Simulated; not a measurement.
# One shape, several levels: GeH2O (germanium oxide (geo))

Wanted: a comparison of 6 runs (HF/STO-3G, B3LYP/STO-3G, HSE06/STO-3G, PBE0/STO-3G, UB3LYP/STO-3G, UPBE0/STO-3G) of GeH2O (germanium oxide (geo)). 

The calculation is run with an electronic-structure code.

51 further runs of the same task are left out: 3 that didn't finish, 48 set aside as unsound or not needed.

## (1) The system as given

GeH2O: 4 atoms, total charge 0, spin state singlet. As SMILES, `[O]=[GeH2]`. The H3–Ge2 distance was set to 3.812 Å, away from the relaxed value. At this shape a bond of the SMILES string is far longer than usual.

Bond lengths: O1–Ge2 1.574 Å, Ge2–H4 1.525 Å. Angles: O1–Ge2–H4 124.2°.

## (2) A single-point energy at HF/STO-3G (run 1)

File job.yaml:

```yaml
crystal:
  periodic: [false, false, false]
  atoms:
    - {symbol: O, position_ang: [1.609172, -1.075827, 2.866310]}
    - {symbol: Ge, position_ang: [1.665302, -0.156977, 1.588970]}
    - {symbol: H, position_ang: [-1.112200, 0.070350, -1.011580]}
    - {symbol: H, position_ang: [2.837262, 0.753273, 1.237320]}
basis:
  gaussian:
    orbitals: STO-3G
hamiltonian:
  xc: hf
accuracy: high
```

Command:

```bash
$ dft run job.yaml --threads 1 --pin off --max-ram 2610MiB --events-out events.jsonl --progress --plain --runs-dir runs
```

Standard output:

```text
Warning: RAYON_NUM_THREADS=1 ignored (pool sized by the plan → 1); use --threads N
Functional definition: HF
  name "HF"
  exchange = exact_x
  correlation = 0
347 factors; integrals over basis functions are off by at most 4.6e-9 eV
mean field evaluation 1: about -57851.2864 eV, gradient 3.3e1 eV
mean field evaluation 2: about -57851.3228 eV, gradient 3.3e1 eV
mean field evaluation 4: about -57859.2423 eV, gradient 1.2e1 eV
mean field evaluation 8: about -57860.4582 eV, gradient 2.5e-1 eV
mean field evaluation 16: about -57860.4552 eV, gradient 1.4e-8 eV
mean field -57860.45518722 eV, -2126.3325089050 hartree, gradient 1.4e-8 eV, S^2 0.000000; 1 other end points of the search recorded, 0 dependent functions left out
reference -57860.45518722 eV, -2126.3325089050 hartree; 21, 21 occupied and 4, 4 virtual orbitals, 347 factors
Total energy: -57860.45518722 eV, -2126.3325089050 hartree
```

Run time: 0.22 s. Hardware: 1 thread of Arm Neoverse V1, shared host.

## (3) The energy at B3LYP/STO-3G (run 2)

File input.yaml:

```yaml
crystal:
  periodic: [false, false, false]
  atoms:
    - {symbol: O, position_ang: [1.609172, -1.075827, 2.866310]}
    - {symbol: Ge, position_ang: [1.665302, -0.156977, 1.588970]}
    - {symbol: H, position_ang: [-1.112200, 0.070350, -1.011580]}
    - {symbol: H, position_ang: [2.837262, 0.753273, 1.237320]}
basis:
  gaussian: {orbitals: STO-3G}
hamiltonian: {xc: {name: B3LYP}}
accuracy: high
```

Command:

```bash
$ dft run input.yaml --threads 1 --pin off --max-ram 2610MiB --events-out events.jsonl --progress --plain --runs-dir runs
```

Standard output:

```text
Warning: RAYON_NUM_THREADS=1 ignored (pool sized by the plan → 1); use --threads N
Functional definition: B3LYP
  name "B3LYP"
  parameter a0 = 0.2
  parameter ax = 0.72
  parameter ac = 0.81
  exchange = (1 - a0 - ax)*slater_x + ax*b88_x + a0*exact_x
  correlation = (1 - ac)*vwn_rpa_c + ac*lyp_c
347 factors; integrals over basis functions are off by at most 4.6e-9 eV
mean field evaluation 1: about -57821.7877 eV, gradient 1.8e2 eV
mean field evaluation 2: about -57785.2299 eV, gradient 1.7e2 eV
mean field evaluation 4: about -57857.3912 eV, gradient 1.2e2 eV
mean field evaluation 8: about -57898.5151 eV, gradient 2.8e1 eV
mean field evaluation 16: about -57909.7637 eV, gradient 6.3e-3 eV
mean field -57909.76239279 eV, -2128.1445152882 hartree, gradient 2.6e-8 eV, S^2 0.000000; 0 other end points of the search recorded, 0 dependent functions left out
reference -57909.76242031 eV, -2128.1445162995 hartree; 21, 21 occupied and 4, 4 virtual orbitals, 347 factors
Total energy: -57909.76242031 eV, -2128.1445162995 hartree
```

It took 1.5 s on 1 thread of Arm Neoverse V1, shared host; peak memory 0.09 GiB.

Runs 3 to 4 aren't shown in full; the table further down has their settings and results.

## (4) The energy at UB3LYP/STO-3G (run 5)

job.yaml, as its differences from that of step 2:

```diff
@@ -8,6 +8,5 @@
 basis:
-  gaussian:
-    orbitals: STO-3G
-hamiltonian:
-  xc: hf
+  gaussian: {orbitals: STO-3G}
+magnetization: {spin_polarized: true}
+hamiltonian: {xc: {name: B3LYP}}
 accuracy: high
```

Command:

```bash
$ dft run job.yaml --threads 1 --pin off --max-ram 2610MiB --events-out events.jsonl --progress --plain --runs-dir runs
```

Standard output:

```text
Warning: RAYON_NUM_THREADS=1 ignored (pool sized by the plan → 1); use --threads N
Functional definition: B3LYP
  name "B3LYP"
  parameter a0 = 0.2
  parameter ax = 0.72
  parameter ac = 0.81
  exchange = (1 - a0 - ax)*slater_x + ax*b88_x + a0*exact_x
  correlation = (1 - ac)*vwn_rpa_c + ac*lyp_c
347 factors; integrals over basis functions are off by at most 4.6e-9 eV
mean field evaluation 1: about -57821.7877 eV, gradient 1.3e2 eV
mean field evaluation 2: about -57785.2299 eV, gradient 1.2e2 eV
mean field evaluation 4: about -57857.3912 eV, gradient 8.2e1 eV
mean field evaluation 8: about -57898.5151 eV, gradient 2.0e1 eV
mean field evaluation 16: about -57909.7632 eV, gradient 1.5e-1 eV
mean field evaluation 32: about -57895.3052 eV, gradient 3.8e1 eV
mean field evaluation 64: about -57911.7904 eV, gradient 4.8e-2 eV
mean field -57911.79039609 eV, -2128.2190430348 hartree, gradient 1.3e-8 eV, S^2 0.999435; 3 other end points of the search recorded, 0 dependent functions left out
reference -57911.79042382 eV, -2128.2190440539 hartree; 21, 21 occupied and 4, 4 virtual orbitals, 347 factors
Total energy: -57911.79042382 eV, -2128.2190440539 hartree
```

Run time: 5.1 s. Hardware: 1 thread of Arm Neoverse V1, shared host; peak memory 0.12 GiB.

## (5) A single-point energy at UPBE0/STO-3G (run 6)

File molecule.yaml:

```yaml
crystal:
  periodic: [false, false, false]
  atoms:
    - symbol: O
      position_ang: [1.609172, -1.075827, 2.866310]
    - symbol: Ge
      position_ang: [1.665302, -0.156977, 1.588970]
    - symbol: H
      position_ang: [-1.112200, 0.070350, -1.011580]
    - symbol: H
      position_ang: [2.837262, 0.753273, 1.237320]
basis:
  gaussian:
    orbitals: STO-3G
accuracy: high
magnetization:
  spin_polarized: true
hamiltonian:
  xc: {name: PBE0}
```

Command:

```bash
$ dft run molecule.yaml --threads 1 --pin off --max-ram 2610MiB --events-out events.jsonl --progress --plain --runs-dir runs
```

Standard output:

```text
Warning: RAYON_NUM_THREADS=1 ignored (pool sized by the plan → 1); use --threads N
Functional definition: PBE0
  name "PBE0"
  parameter a = 0.25
  parameter kappa = 0.804
  parameter beta = 0.06672455060314922
  exchange = (1 - a)*pbe_x(kappa = kappa, mu = beta*pi^2/3) + a*exact_x
  correlation = pbe_c(beta = beta)
347 factors; integrals over basis functions are off by at most 4.6e-9 eV
mean field evaluation 1: about -57850.0292 eV, gradient 9.1e1 eV
mean field evaluation 2: about -57812.9878 eV, gradient 1.1e2 eV
mean field evaluation 4: about -57869.6806 eV, gradient 6.4e1 eV
mean field evaluation 8: about -57893.5485 eV, gradient 1.1e1 eV
mean field evaluation 16: about -57901.8719 eV, gradient 2.2e0 eV
mean field evaluation 32: about -57890.2711 eV, gradient 4.8e1 eV
mean field evaluation 64: about -57904.3466 eV, gradient 1.8e-1 eV
mean field -57904.34688155 eV, -2127.9454989210 hartree, gradient 2.2e-8 eV, S^2 1.001931; 3 other end points of the search recorded, 0 dependent functions left out
reference -57904.34688303 eV, -2127.9454989753 hartree; 21, 21 occupied and 4, 4 virtual orbitals, 347 factors
Total energy: -57904.34688303 eV, -2127.9454989753 hartree
```

Wall time 4.8 s (1 thread of Arm Neoverse V1, shared host); peak memory 0.12 GiB.

## (6) Overview of the runs

| run | level | energy (Eh) | wall time |
| --- | --- | --- | --- |
| 1 | HF/STO-3G | -2126.332509 | 0.22 s |
| 2 | B3LYP/STO-3G | -2128.144516 | 1.5 s |
| 3 | HSE06/STO-3G | -2127.852999 | 1.7 s |
| 4 | PBE0/STO-3G | -2127.856538 | 1.4 s |
| 5 | UB3LYP/STO-3G | -2128.219044 | 5.1 s |
| 6 | UPBE0/STO-3G | -2127.945499 | 4.8 s |

## (7) What came out

| quantity | value |
| --- | --- |
| run 6: total energy | -2127.94550 Eh |
| run 6: ⟨S²⟩ | 1.002 |

In words: Totals of different functionals can't be ranked against each other. In runs 1, 2, 3, 4, 5, 6 the basis is minimal, so the values are rough. In runs 1, 2, 3, 4 a closed-shell determinant meets a far-stretched bond, which it describes badly. Spin contamination of the reference: run 6 ⟨S²⟩ = 1.00, run 5 ⟨S²⟩ = 1.00. Where it is this large, the reference is a mixture of spin states, and values that rest on it are in doubt. All runs together took 15 s, the longest 5.1 s.
